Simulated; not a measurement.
# CH4BFSi, SMILES FB1C[SiH2]1: a rigid scan of one bond length

Computed with an electronic-structure code through its Python package.

Interactive session:
```pycon
>>> import dft as az
>>> from ase import Atoms
>>> import numpy as np
>>> atoms = Atoms(["F", "B", "C", "Si", "H", "H", "H", "H"], positions=[
...     (-1.5779, 1.0755, 1.5969),
...     (-0.6583, 0.5233, 0.6966),
...     (0.7512, 0.4811, 0.0401),
...     (-0.026, -0.8735, -0.6747),
...     (0.986, 1.3201, -0.6506),
...     (1.577, 0.2099, 0.7738),
...     (-0.8873, -0.637, -1.8669),
...     (-0.0725, -2.1565, 0.0289),
... ])
>>> geometry = az.Crystal.molecule_from_ase(atoms)
>>> symbols = [site.symbol for site in geometry.cartesian_sites]
>>> start = np.array([site.position_ang for site in geometry.cartesian_sites])
>>> axis = (start[5] - start[2]) / np.linalg.norm(start[5] - start[2])
>>> moving = [5]
>>> lengths, energies = [0.97, 1.05, 1.14, 1.25, 1.42, 1.71, 2.05, 2.5], []
>>> for length in lengths:
...     xyz = start.copy()
...     xyz[moving] += (length - np.linalg.norm(start[5] - start[2])) * axis
...     point = az.Crystal.molecule()
...     for symbol, place in zip(symbols, xyz):
...         point = point.atom(symbol, place.tolist())
...     job = (
...         point.calculation()
...         .basis(gaussian="def2-SVP")
...         .functional("PBE0")
...         .spin("collinear")
...     )
...     data = job.run(threads=1, backend="cpu").report
...     energies.append(data["free_energy_ev"])
...     print(f"r = {length:6.3f} A  E = {energies[-1]:.5f} eV  <S^2> = {abs(data['mean_field']['state']['spin_squared']):.3f}")
...
r =  0.970 A  E = -12356.78770 eV  <S^2> = 0.000
r =  1.050 A  E = -12357.11762 eV  <S^2> = 0.000
r =  1.140 A  E = -12357.14779 eV  <S^2> = 0.000
r =  1.250 A  E = -12356.89825 eV  <S^2> = 0.000
r =  1.420 A  E = -12356.23020 eV  <S^2> = 0.000
r =  1.710 A  E = -12354.97756 eV  <S^2> = 0.000
r =  2.050 A  E = -12354.03135 eV  <S^2> = 0.640
r =  2.500 A  E = -12353.72017 eV  <S^2> = 0.939
>>> print("energy above the lowest point (eV):", [round(e - min(energies), 3) for e in energies])
energy above the lowest point (eV): [0.36, 0.03, 0.0, 0.25, 0.918, 2.17, 3.116, 3.428]
```

What to keep in mind:
- Total energies depend on the basis set; only differences at equal settings carry meaning.
- The rest of the molecule is held rigid at a force-field or estimated start geometry, and the basis set is modest; single-reference methods fail as a bond breaks.
- The expectation value of S² is noticeably off S(S+1) in at least one run, so that state is spin-contaminated.
- Timing: 22 s on 1 thread of Intel(R) Xeon(R) 6975P-C (Granite Rapids), on a shared host, peak memory 0.28 GiB.

(Lines on the test bed's own set-up are left out of the output.)
